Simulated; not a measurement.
# VH3: a trial structure relaxed, part 2 of 3

Where does VH3 go from the start given, AlF3 type (R-3c, No. 167)?

DFT PBE, scalar-relativistic, plane waves, PAW. The steps go on from the part before.

## 4. Full relaxation

input.yaml reads:

```yaml
crystal:
  lattice:
    - [2.1406277834, 1.235892027, 3.9992895917]
    - [-2.1406277834, 1.235892027, 3.9992895917]
    - [0.0, -2.471784054, 3.9992895917]
  atoms:
    - { symbol: V, position: [0.0, 0.0, 0.0], spin: 1.37 }
    - { symbol: V, position: [0.5, 0.5, 0.5], spin: 1.37 }
    - { symbol: H, position: [0.5662315606, 0.9337684394, 0.25] }
    - { symbol: H, position: [0.25, 0.5662315606, 0.9337684394] }
    - { symbol: H, position: [0.9337684394, 0.25, 0.5662315606] }
    - { symbol: H, position: [0.4337684394, 0.0662315606, 0.75] }
    - { symbol: H, position: [0.75, 0.4337684394, 0.0662315606] }
    - { symbol: H, position: [0.0662315606, 0.75, 0.4337684394] }
basis:
  ecutwfc: 420
kpoints:
  mp_grid: { grid: [12, 12, 12] }
hamiltonian:
  xc: pbe
scf:
  occupations: { method: gaussian, width: 0.1 }
output:
  forces: true
  stress: true
  eigenvalues: true
  populations: true
magnetization:
  spin_polarized: true
relax:
  adjacent_minimum: "off"
  f_tol: 0.01
  max_steps: 80
  cell: { stress_tol: 0.05 }
```

Run with:

```console
$ dft run input.yaml --threads 1 --pin off --max-ram 2560MiB --backend cpu --events-out ev --progress --plain --runs-dir out
```

Log:

```text
Warning: RAYON_NUM_THREADS=1 ignored (pool sized by the plan → 1); use --threads N
Engine: dft, aarch64-unknown-linux-gnu
Pseudopotentials: kind: paw
Pseudopotential: V, paw, valence charge 13, recommended cutoff 420 eV (normal), V.paw
Pseudopotential: H, paw, valence charge 1, recommended cutoff 420 eV (normal), H.paw
Functional definition: PBE
  parameter kappa = 0.804
  parameter beta = 0.06672455060314922
  exchange = pbe_x(kappa = kappa, mu = beta*pi^2/3)
  correlation = pbe_c(beta = beta)
Crystal: 8 atoms, lattice volume = 63.483 Å³
Basis set: ecut = 420 eV, 1225 PW (Γ), exchange–correlation on 64×64×64 points (8 copies of the dense FFT grid, shifted against one another)
Bands: 26, of which v1, the nominal top of the filled ones, is band 16 counted from 1 (15 counted from 0)
Symmetry: 12 space group operations
Space group: R-3c (ITA 167), of the structure as read, at distance tolerance 4.0e-5 Å
Magnetic group: BNS 167.103 (UNI 1333), of the structure as read, at distance tolerance 4.0e-5 Å
k-points: 189 of 1728
Non-local potential: V, projectors of the file, l = 0: 3, l = 1: 2, l = 2: 3, l = 3: 1
Non-local potential: H, projectors of the file, l = 0: 2, l = 1: 1
PAW form: soft (Blöchl's): semilocal exchange-correlation on the pseudo side does not see the compensation charge
PAW one-centre angular grid: V, 590 points (default); XC on 64 Gauss nodes
PAW one-centre angular grid: H, 110 points (default); XC on 64 Gauss nodes
Initial density: superposition of atomic densities (chi_scale 0.1, normalization cell, long waves kept (reshape's long-wave potential 0.00 eV rms))
Starting moments: Σ|m| = 2.74 μB on 2 of 8 sites
Initial wavefunctions: pseudopotential atomic-orbital guess
Functional: x = pbe(κ = 0.804, μ = 0.2195149727645171), c = pbe(β = 0.06672455060314922)
SCF iter   1: F=—  HF=-5920.482648 eV  |F-HF|=—  |Δ(HF+E_count)|=         —  Δρ=7.17e-2 (↑7.17e-2 ↓5.88e-2)  dr2=9.09e0  dr2_m=1.35e-1  M=2.489 μB ∫|m|=2.545 μB  β_m=0.30  ethr=3.10e-3  ⟨swp⟩=4.3  Hψ=34463  notcnv=0
Mixer restart at iter 1: flushing history
preconditioner: auto → Kerker (q_TF=auto, 2.434 Å⁻¹)  [metal: Δε(μ)=0.006 eV  Ē_g=7.423 eV  σ=0.100 eV  W_gap=0.03  n_scr=14 (ndim 8)  ℏωp=18.6 eV  f_vac=0.000  D(μ)=5.66/eV (n_scr^D=64)]
spin=Collinear: Kerker preconditioning applied to the charge; magnetization (m = ρ↑ − ρ↓) channel mixes plain (no charge-response kernel on spin).
SCF iter   2: F=—  HF=-5918.003386 eV  |F-HF|=—  |Δ(HF+E_count)|=    2.48e0  Δρ=3.84e-2 (↑3.69e-2 ↓3.84e-2)  dr2=2.96e0  dr2_m=4.09e-2  M=2.660 μB ∫|m|=2.720 μB  β_m=0.47  ethr=3.10e-3  ⟨swp⟩=2.6  Hψ=20980  notcnv=0  defer=868
SCF iter   3: F=—  HF=-5917.041563 eV  |F-HF|=—  |Δ(HF+E_count)|=   9.62e-1  Δρ=1.79e-2 (↑1.79e-2 ↓1.26e-2)  dr2=2.86e-1  dr2_m=5.62e-2  M=3.023 μB ∫|m|=3.075 μB  β_m=0.73  ethr=3.10e-3  ⟨swp⟩=2.3  Hψ=17892  notcnv=0  defer=865
SCF iter   4: F=—  HF=-5917.529481 eV  |F-HF|=—  |Δ(HF+E_count)|=         —  Δρ=2.57e-2 (↑2.57e-2 ↓1.81e-2)  dr2=9.83e-2  dr2_m=2.70e-1  M=3.985 μB ∫|m|=4.098 μB  β_m=0.73  ethr=8.95e-4  ⟨swp⟩=3.0  Hψ=20599  notcnv=0  defer=840
Mixer restart at iter 4: flushing history
SCF iter   5: F=—  HF=-5917.489684 eV  |F-HF|=—  |Δ(HF+E_count)|=   3.98e-2  Δρ=6.09e-3 (↑6.03e-3 ↓6.09e-3)  dr2=1.83e-2  dr2_m=1.76e-2  M=3.996 μB ∫|m|=4.138 μB  β_m=0.86  ethr=3.07e-4  ⟨swp⟩=2.5  Hψ=17007  notcnv=0  defer=864
SCF iter   6: F=—  HF=-5917.489706 eV  |F-HF|=—  |Δ(HF+E_count)|=   2.25e-5  Δρ=2.19e-3 (↑2.19e-3 ↓1.03e-3)  dr2=5.48e-3  dr2_m=7.78e-4  M=4.000 μB ∫|m|=4.169 μB  β_m=0.86  ethr=5.72e-5  ⟨swp⟩=2.5  Hψ=16941  notcnv=0  defer=873
SCF iter   7: F=—  HF=-5917.489440 eV  |F-HF|=—  |Δ(HF+E_count)|=   2.67e-4  Δρ=1.08e-3 (↑1.08e-3 ↓6.50e-4)  dr2=1.12e-3  dr2_m=9.73e-5  M=3.999 μB ∫|m|=4.174 μB  β_m=0.93  ethr=1.71e-5  ⟨swp⟩=2.7  Hψ=18042  notcnv=0  defer=874
SCF iter   8: F=—  HF=-5917.489952 eV  |F-HF|=—  |Δ(HF+E_count)|=   5.13e-4  Δρ=2.62e-4 (↑2.62e-4 ↓1.32e-4)  dr2=5.83e-5  dr2_m=7.18e-6  M=3.999 μB ∫|m|=4.178 μB  β_m=0.96  ethr=3.49e-6  ⟨swp⟩=2.5  Hψ=14272  notcnv=0  defer=873
SCF iter   9: F=—  HF=-5917.489995 eV  |F-HF|=—  |Δ(HF+E_count)|=   4.29e-5  Δρ=9.09e-5 (↑9.09e-5 ↓4.80e-5)  dr2=1.17e-5  dr2_m=5.46e-7  M=4.000 μB ∫|m|=4.179 μB  β_m=0.98  ethr=1.82e-7  ⟨swp⟩=2.0  Hψ=15402  notcnv=0  defer=873
SCF iter  10: F=—  HF=-5917.489996 eV  |F-HF|=—  |Δ(HF+E_count)|=   5.27e-7  Δρ=1.92e-5 (↑1.92e-5 ↓9.01e-6)  dr2=3.67e-7  dr2_m=3.10e-8  M=4.000 μB ∫|m|=4.179 μB  β_m=0.99  ethr=3.65e-8  ⟨swp⟩=2.1  Hψ=13501  notcnv=0  defer=873
SCF iter  11: F=—  HF=-5917.489996 eV  |F-HF|=—  |Δ(HF+E_count)|=   1.91e-7  Δρ=5.82e-6 (↑5.82e-6 ↓2.34e-6)  dr2=2.42e-8  dr2_m=4.19e-9  M=4.000 μB ∫|m|=4.179 μB  β_m=1.00  ethr=1.15e-9  ⟨swp⟩=2.0  Hψ=12881  notcnv=0  defer=873
SCF iter  12: F=-5917.489996 eV  HF=-5917.489996 eV  |F-HF|=5.47e-9  |Δ(HF+E_count)|=   1.51e-8  Δρ=2.46e-6 (↑2.46e-6 ↓1.39e-6)  dr2=9.83e-9  dr2_m=3.43e-10  M=4.000 μB ∫|m|=4.179 μB  ethr=7.56e-11  ⟨swp⟩=6.3  Hψ=37525  notcnv=0
SCF 1 converged in 12 iterations: F = -5917.489996 eV  dr2 = 9.83e-9
relax step   1: F+E_penalty+E_count = -5917.48999607 eV  Δ(F+E_penalty+E_count) = +0.000e0 eV  max|allowed force component| = 2.717e-3 eV/Å  Δτ_max = 0.0000 Å  P = -0.018 GPa  Ω = 63.483 Å³  (12 SCF iters, dr2 threshold 1.00e-7 eV, accepted)
Crystal: 8 atoms, lattice volume = 63.327 Å³
Basis set: ecut = 420 eV, 1231 PW (Γ), exchange–correlation on 64×64×64 points (8 copies of the dense FFT grid, shifted against one another)
Initial density: handed on by an earlier stage of this run
Starting moments: Σ|m| = 2.74 μB on 2 of 8 sites; this step starts from the density that it was given
Initial wavefunctions: those handed on with the density
iter 1 solved again at ethr=6.50e-7 eV; its pass at ethr=3.10e-3 eV (dr2=2.08e-4 eV) is discarded
SCF iter   1: F=—  HF=-5917.490828 eV  |F-HF|=—  |Δ(HF+E_count)|=         —  Δρ=4.40e-4 (↑3.64e-4 ↓4.40e-4)  dr2=1.91e-4  dr2_m=2.77e-5  M=3.999 μB ∫|m|=4.178 μB  β_m=0.65  ethr=6.50e-7  ⟨swp⟩=2.0  Hψ=45011  notcnv=0
preconditioner: auto → Kerker (q_TF=auto, 1.998 Å⁻¹)  [metal: Δε(μ)=0.001 eV  Ē_g=6.733 eV  σ=0.100 eV  W_gap=0.00  n_scr=14 (ndim 8)  ℏωp=18.7 eV  f_vac=0.000  D(μ)=5.83/eV (n_scr^D=70)]
spin=Collinear: Kerker preconditioning applied to the charge; magnetization (m = ρ↑ − ρ↓) channel mixes plain (no charge-response kernel on spin).
SCF iter   2: F=—  HF=-5917.490866 eV  |F-HF|=—  |Δ(HF+E_count)|=   3.71e-5  Δρ=1.96e-4 (↑1.67e-4 ↓1.96e-4)  dr2=3.55e-5  dr2_m=6.36e-6  M=3.999 μB ∫|m|=4.178 μB  β_m=0.65  ethr=5.97e-7  ⟨swp⟩=2.4  Hψ=13225  notcnv=0
SCF iter   3: F=—  HF=-5917.490886 eV  |F-HF|=—  |Δ(HF+E_count)|=   2.02e-5  Δρ=3.91e-5 (↑3.58e-5 ↓3.91e-5)  dr2=1.52e-6  dr2_m=3.14e-7  M=3.999 μB ∫|m|=4.178 μB  β_m=0.70  ethr=1.11e-7  ⟨swp⟩=2.3  Hψ=13703  notcnv=0
SCF iter   4: F=—  HF=-5917.490889 eV  |F-HF|=—  |Δ(HF+E_count)|=   3.28e-6  Δρ=2.13e-5 (↑2.13e-5 ↓1.65e-5)  dr2=7.05e-7  dr2_m=3.87e-8  M=3.999 μB ∫|m|=4.178 μB  β_m=0.85  ethr=4.76e-9  ⟨swp⟩=2.6  Hψ=15551  notcnv=0
SCF iter   5: F=—  HF=-5917.490890 eV  |F-HF|=—  |Δ(HF+E_count)|=   1.30e-6  Δρ=5.92e-6 (↑5.92e-6 ↓4.12e-6)  dr2=3.76e-8  dr2_m=5.79e-9  M=3.999 μB ∫|m|=4.178 μB  β_m=0.92  ethr=2.20e-9  ⟨swp⟩=2.0  Hψ=15163  notcnv=0
SCF iter   6: F=-5917.490890 eV  HF=-5917.490890 eV  |F-HF|=2.21e-8  |Δ(HF+E_count)|=   1.07e-8  Δρ=4.30e-6 (↑4.30e-6 ↓2.61e-6)  dr2=2.75e-8  dr2_m=5.84e-10  M=3.999 μB ∫|m|=4.178 μB  ethr=1.18e-10  ⟨swp⟩=1.9  Hψ=28692  notcnv=0
SCF 2 converged in 6 iterations: F = -5917.490890 eV  dr2 = 2.75e-8
relax step   2: F+E_penalty+E_count = -5917.49089038 eV  Δ(F+E_penalty+E_count) = -8.943e-4 eV  max|allowed force component| = 1.628e-3 eV/Å  Δτ_max = 0.0040 Å  P = -0.001 GPa  Ω = 63.327 Å³  energy of the carried Pulay correction = +2.372e-4 eV  (6 SCF iters, dr2 threshold 1.49e-7 eV, accepted)
Crystal: 8 atoms, lattice volume = 63.144 Å³
iter 1 solved again at ethr=1.19e-6 eV; its pass at ethr=3.10e-3 eV (dr2=3.82e-4 eV) is discarded
SCF iter   1: F=—  HF=-5917.491363 eV  |F-HF|=—  |Δ(HF+E_count)|=         —  Δρ=6.56e-4 (↑5.25e-4 ↓6.56e-4)  dr2=3.56e-4  dr2_m=7.58e-5  M=3.998 μB ∫|m|=4.177 μB  β_m=0.65  ethr=1.19e-6  ⟨swp⟩=2.0  Hψ=45460  notcnv=0
preconditioner: auto → Kerker (q_TF=auto, 1.999 Å⁻¹)  [metal: Δε(μ)=0.001 eV  Ē_g=6.740 eV  σ=0.100 eV  W_gap=0.00  n_scr=14 (ndim 8)  ℏωp=18.7 eV  f_vac=0.000  D(μ)=5.92/eV (n_scr^D=70)]
spin=Collinear: Kerker preconditioning applied to the charge; magnetization (m = ρ↑ − ρ↓) channel mixes plain (no charge-response kernel on spin).
SCF iter   2: F=—  HF=-5917.491513 eV  |F-HF|=—  |Δ(HF+E_count)|=   1.50e-4  Δρ=3.00e-4 (↑2.44e-4 ↓3.00e-4)  dr2=7.48e-5  dr2_m=1.68e-5  M=3.999 μB ∫|m|=4.177 μB  β_m=0.65  ethr=1.11e-6  ⟨swp⟩=2.6  Hψ=13009  notcnv=0
SCF iter   3: F=—  HF=-5917.491574 eV  |F-HF|=—  |Δ(HF+E_count)|=   6.12e-5  Δρ=5.36e-5 (↑5.36e-5 ↓4.86e-5)  dr2=2.70e-6  dr2_m=5.92e-7  M=3.999 μB ∫|m|=4.177 μB  β_m=0.72  ethr=2.34e-7  ⟨swp⟩=2.5  Hψ=14639  notcnv=0
SCF iter   4: F=—  HF=-5917.491581 eV  |F-HF|=—  |Δ(HF+E_count)|=   6.33e-6  Δρ=2.74e-5 (↑2.74e-5 ↓2.20e-5)  dr2=1.24e-6  dr2_m=6.70e-8  M=3.999 μB ∫|m|=4.177 μB  β_m=0.86  ethr=8.42e-9  ⟨swp⟩=2.3  Hψ=14389  notcnv=0
SCF iter   5: F=—  HF=-5917.491583 eV  |F-HF|=—  |Δ(HF+E_count)|=   1.94e-6  Δρ=7.08e-6 (↑7.08e-6 ↓5.50e-6)  dr2=6.31e-8  dr2_m=7.93e-9  M=3.999 μB ∫|m|=4.177 μB  β_m=0.93  ethr=3.88e-9  ⟨swp⟩=2.0  Hψ=15125  notcnv=0
SCF iter   6: F=-5917.491583 eV  HF=-5917.491583 eV  |F-HF|=3.84e-8  |Δ(HF+E_count)|=   1.25e-8  Δρ=5.92e-6 (↑5.92e-6 ↓3.36e-6)  dr2=4.79e-8  dr2_m=1.35e-9  M=3.999 μB ∫|m|=4.177 μB  ethr=1.97e-10  ⟨swp⟩=1.7  Hψ=29274  notcnv=0
SCF 3 converged in 6 iterations: F = -5917.491583 eV  dr2 = 4.79e-8
relax step   3: F+E_penalty+E_count = -5917.49158253 eV  Δ(F+E_penalty+E_count) = -6.921e-4 eV  max|allowed force component| = 7.559e-4 eV/Å  Δτ_max = 0.0051 Å  P = -0.016 GPa  Ω = 63.144 Å³  energy of the carried Pulay correction = +5.200e-4 eV  (6 SCF iters, dr2 threshold 7.07e-8 eV, accepted)
Initial wavefunctions: pseudopotential atomic-orbital guess (no wavefunctions were taken with the density)
iter 1 solved again at ethr=3.93e-8 eV; its pass at ethr=3.10e-3 eV (dr2=1.26e-5 eV) is discarded
SCF iter   1: F=—  HF=-5917.491097 eV  |F-HF|=—  |Δ(HF+E_count)|=         —  Δρ=5.08e-5 (↑4.20e-5 ↓5.08e-5)  dr2=2.28e-7  dr2_m=2.45e-8  M=3.999 μB ∫|m|=4.177 μB  β_m=0.65  ethr=3.93e-8  ⟨swp⟩=3.0  Hψ=59719  notcnv=0
preconditioner: auto → Kerker (q_TF=auto, 1.999 Å⁻¹)  [metal: Δε(μ)=0.002 eV  Ē_g=6.739 eV  σ=0.100 eV  W_gap=0.01  n_scr=14 (ndim 8)  ℏωp=18.7 eV  f_vac=0.000  D(μ)=5.92/eV (n_scr^D=70)]
spin=Collinear: Kerker preconditioning applied to the charge; magnetization (m = ρ↑ − ρ↓) channel mixes plain (no charge-response kernel on spin).
SCF iter   2: F=—  HF=-5917.491145 eV  |F-HF|=—  |Δ(HF+E_count)|=   4.78e-5  Δρ=1.84e-5 (↑1.54e-5 ↓1.84e-5)  dr2=3.11e-8  dr2_m=3.01e-9  M=3.999 μB ∫|m|=4.177 μB  β_m=0.65  ethr=7.13e-10  ⟨swp⟩=2.0  Hψ=12258  notcnv=0
SCF iter   3: F=—  HF=-5917.491151 eV  |F-HF|=—  |Δ(HF+E_count)|=   6.81e-6  Δρ=7.72e-7 (↑7.72e-7 ↓5.29e-7)  dr2=1.55e-10  dr2_m=5.73e-11  M=3.999 μB ∫|m|=4.177 μB  β_m=0.73  ethr=9.71e-11  ⟨swp⟩=2.0  Hψ=12867  notcnv=0
SCF iter   4: F=—  HF=-5917.491151 eV  |F-HF|=—  |Δ(HF+E_count)|=   3.28e-7  Δρ=3.30e-7 (↑3.30e-7 ↓1.28e-7)  dr2=6.96e-11  dr2_m=1.23e-11  M=3.999 μB ∫|m|=4.177 μB  β_m=0.87  ethr=1.00e-12  ⟨swp⟩=2.0  Hψ=12888  notcnv=0
SCF iter   5: F=-5917.491151 eV  HF=-5917.491151 eV  |F-HF|=3.82e-11  |Δ(HF+E_count)|=  1.67e-10  Δρ=1.56e-7 (↑1.56e-7 ↓5.81e-8)  dr2=8.15e-12  dr2_m=3.18e-12  M=3.999 μB ∫|m|=4.177 μB  ethr=1.00e-12  ⟨swp⟩=2.0  Hψ=30004  notcnv=0
SCF 4 converged in 5 iterations: F = -5917.491151 eV  dr2 = 8.15e-12
relax step   4: F+E_penalty+E_count = -5917.49115114 eV  Δ(F+E_penalty+E_count) = +4.314e-4 eV  max|allowed force component| = 7.365e-4 eV/Å  Δτ_max = 0.0000 Å  P = -0.021 GPa  Ω = 63.144 Å³  stress off target by 2.32e-2 GPa  SCF on the basis re-selected at this cell (its energy is not comparable with the rows above)  (5 SCF iters)
basis re-selected at this cell: Δ(F+E_penalty+E_count) = +4.314e-4 eV, ΔP = -0.005 GPa vs the last step (what re-selecting the basis moved, of the pressure what is left beyond the Pulay correction that the steps carried, after the strain that the cell walked since its last selection, with what the two solves' SCF thresholds leave and, on support functions, any second-order correction that the steps lacked; it is no measure of the basis error at this ecutwfc). This SCF's stress stands 2.32e-2 GPa from its target on what of the cell is left free (relax.cell.stress_tol is 5.00e-2 GPa) and its largest allowed force component is 7.37e-4 eV/Å (relax.f_tol is 1.00e-2 eV/Å): within both
SCF converged after 5 iterations
Magnetization: 3.9988 μB (17.9994 up, 14.0006 down)
Absolute magnetization: 4.1774 μB (∫|ρ↑−ρ↓|, with the PAW one-centre terms)
Spin contamination: 0.0228 ħ² per cell (⟨S²⟩ above its minimum at these occupations)
Per-site moments (μB) at R_I (Å): [(1.2466902357457292, 0.7318513444200826), (1.2466902357457288, 0.7318513444200826), (-0.0013114473173145669, 0.731851344420083), (-0.0013114473173146378, 0.731851344420083), (-0.001311447317314688, 0.7318513444200831), (-0.0013114473173146117, 0.7318513444200826), (-0.0013114473173146013, 0.7318513444200828), (-0.001311447317314722, 0.7318513444200826)]
Free energy (F): -5917.491151 eV
Harris-Foulkes:  -5917.491151 eV  (|F-HF|=3.82e-11)
Internal energy: -5917.461574 eV  (E = F + TS)
E sigma→0 (E₀):  -5917.476362 eV
Entropy (-TS):   -0.029577 eV (-3.697 meV/atom)
Fermi energy:    6.204945 eV
--- Per-component energies (eV) ---
  E_band       = -559.891411
  E_kinetic    = 748.095278
  E_local      = -2899.206461  (includes V_loc(G=0)·N_el)
  E_nonlocal   = -81.942562
  E_hartree    = 1233.975461
  E_xc         = -312.036671
  E_vxc        = -396.608421  (∫ρ·V_xc dr)
  E_paw        = -2228.382988  (= ΣΔE_a)
  E_vpaw       = -398.173307  (= ΣTr[D̂ρ^β])
  E_aug_tail   = -0.006894  (compensation charges beyond the density's cutoff)
  E_ewald      = -2377.956738
  E_smearing   = -0.029577  (= −TS)
  E_closure    = 0.000000  (closes the sum)
  Σ components = -5917.491151   (vs F -5917.491151, Δ=0.00e0)
--- Forces (eV/Å), atoms counted from 1 ---
  atom   1  V      0.00000000     0.00000000    -0.00000000
  atom   2  V      0.00000000    -0.00000000     0.00000000
  atom   3  H     -0.00073655     0.00000000    -0.00000000
  atom   4  H      0.00036827    -0.00063787    -0.00000000
  atom   5  H      0.00036827     0.00063787     0.00000000
  atom   6  H      0.00073655    -0.00000000     0.00000000
  atom   7  H     -0.00036827     0.00063787     0.00000000
  atom   8  H     -0.00036827    -0.00063787    -0.00000000
  max |Σ_I F_I| component: 1.08e-19 eV/Å
--- Stress (GPa, compression-positive) ---
       -0.023224      -0.000000       0.000000
       -0.000000      -0.023224      -0.000000
        0.000000      -0.000000      -0.016517
  P = ⅓ Tr σ = -0.0210 GPa (-0.210 kbar)
--- Band table (eV; the first three rows and the last of 378) ---
  k-point 0 ↑: bands = ["-58.7398", "-58.7173", "-32.6159", "-32.5874", "-32.5874", "-32.5209", "-32.5209", "-32.5132", "-2.2415", "1.9132", "1.9132", "4.1051", "4.5851", "4.8325", "4.8325", "6.0953", "6.0953", "6.6115", "6.6115", "6.7091", "7.3554", "7.3554", "12.6953", "12.6953", "13.4842", "13.6670"]
  k-point 1 ↑: bands = ["-58.7394", "-58.7176", "-32.6142", "-32.5866", "-32.5864", "-32.5223", "-32.5221", "-32.5150", "-2.1572", "1.8948", "1.9438", "4.0072", "4.6555", "4.7723", "4.8033", "5.8027", "5.9963", "6.6248", "6.6880", "6.6980", "7.4523", "7.5578", "12.0984", "12.4993", "13.5184", "13.7633"]
  k-point 2 ↑: bands = ["-58.7382", "-58.7187", "-32.6090", "-32.5840", "-32.5833", "-32.5264", "-32.5256", "-32.5201", "-1.9072", "1.8422", "2.0332", "3.8022", "4.5000", "4.6382", "4.8185", "5.4551", "5.8299", "6.6004", "6.6229", "6.6661", "7.7412", "8.0101", "11.3337", "12.0470", "13.6117", "13.7369"]
  k-point 188 ↓: bands = ["-56.9527", "-56.9527", "-30.8819", "-30.8819", "-30.7563", "-30.7563", "-30.7563", "-30.7563", "0.2777", "0.2777", "3.6151", "3.6151", "3.6151", "3.6151", "7.6668", "7.6668", "7.6668", "7.6668", "7.8197", "7.8197", "11.0187", "11.0187", "11.0187", "11.0187", "15.2924", "15.2924"]
--- Relaxed structure (3 steps of the walk, 3 accepted, 1 SCFs on fresh bases) ---
  F+E_penalty+E_count = -5917.49115114 eV   max|allowed force component| = 7.365e-4 eV/Å   (the final SCF, on the basis selected at the relaxed cell)
  cell:  # Å, volume = 63.1444 Å³
    - [2.1232980422712804, 1.2258866962751296, 4.043172239771458]
    - [-2.1232980422712804, 1.2258866962751296, 4.043172239771458]
    - [9.832789722705733e-35, -2.451773392550259, 4.043172239771458]
  atoms:
    - { symbol: V, position: [-1.9588489542043706e-21, -2.728324633157132e-20, 2.924209528577569e-20] }
    - { symbol: V, position: [0.4999999999999999, 0.4999999999999999, 0.4999999999999999] }
    - { symbol: H, position: [0.5640980789625365, 0.9359019210374635, 0.24999999999999983] }
    - { symbol: H, position: [0.2499999999999999, 0.5640980789625364, 0.9359019210374635] }
    - { symbol: H, position: [0.9359019210374635, 0.24999999999999994, 0.5640980789625364] }
    - { symbol: H, position: [0.43590192103746334, 0.06409807896253639, 0.75] }
    - { symbol: H, position: [0.75, 0.4359019210374635, 0.06409807896253639] }
    - { symbol: H, position: [0.06409807896253639, 0.7499999999999999, 0.43590192103746345] }
--- Löwdin populations: 8 sites ---
  site symbol       q [e]    m [muB]
     0      V     12.0756     2.0756
     1      V     12.0756     2.0756
     2      H      1.2858    -0.0322
     3      H      1.2858    -0.0322
     4      H      1.2858    -0.0322
     5      H      1.2858    -0.0322
     6      H      1.2858    -0.0322
     7      H      1.2858    -0.0322
  spilling = 0.004194 (of n_electrons = 32.000000)
```

It took 2.2 min on 1 thread of Arm Neoverse V2, shared host; peak memory 0.71 GiB.

Step by step:

```
step  E - E(step 1) (eV/cell)  largest force component (eV/Å)  pressure (GPa)  volume (Å³)
   1                   0.0000                          0.0027           -0.02        63.48
   2                  -0.0009                          0.0016            0.00        63.33
   3                  -0.0016                          0.0008           -0.02        63.14
   4                  -0.0012                          0.0007           -0.02        63.14
```

Step 1 is the start. Step 4 repeats the geometry before it on a plane-wave basis chosen anew for that cell, so its energy need not be comparable with the rows above.

Lengths and angles in the start's conventional setting:

|  | before | after | change |
| --- | --- | --- | --- |
| a (Å) | 4.281 | 4.247 | -0.8 % |
| b (Å) | 4.281 | 4.247 | -0.8 % |
| c (Å) | 11.998 | 12.130 | +1.1 % |
| volume (Å³/atom) | 7.94 | 7.89 | -0.5 % |
| shortest distance (Å) | 1.774 | 1.774 | 0.0 % |
| space group (0.01 Å) | R-3c | R-3c | same |

The run keeps the 12 symmetry operations of the start, so it could not have lowered the symmetry.

By site:

| atom | moment in the atom's sphere (μB) | Löwdin electrons |
| --- | --- | --- |
| V1 | 1.25 | 12.08 |
| V2 | 1.25 | 12.08 |
| H3 | 0.00 | 1.29 |
| H4 | 0.00 | 1.29 |
| H5 | 0.00 | 1.29 |
| H6 | 0.00 | 1.29 |
| H7 | 0.00 | 1.29 |
| H8 | 0.00 | 1.29 |

(Part 2 of 3 ends here.)
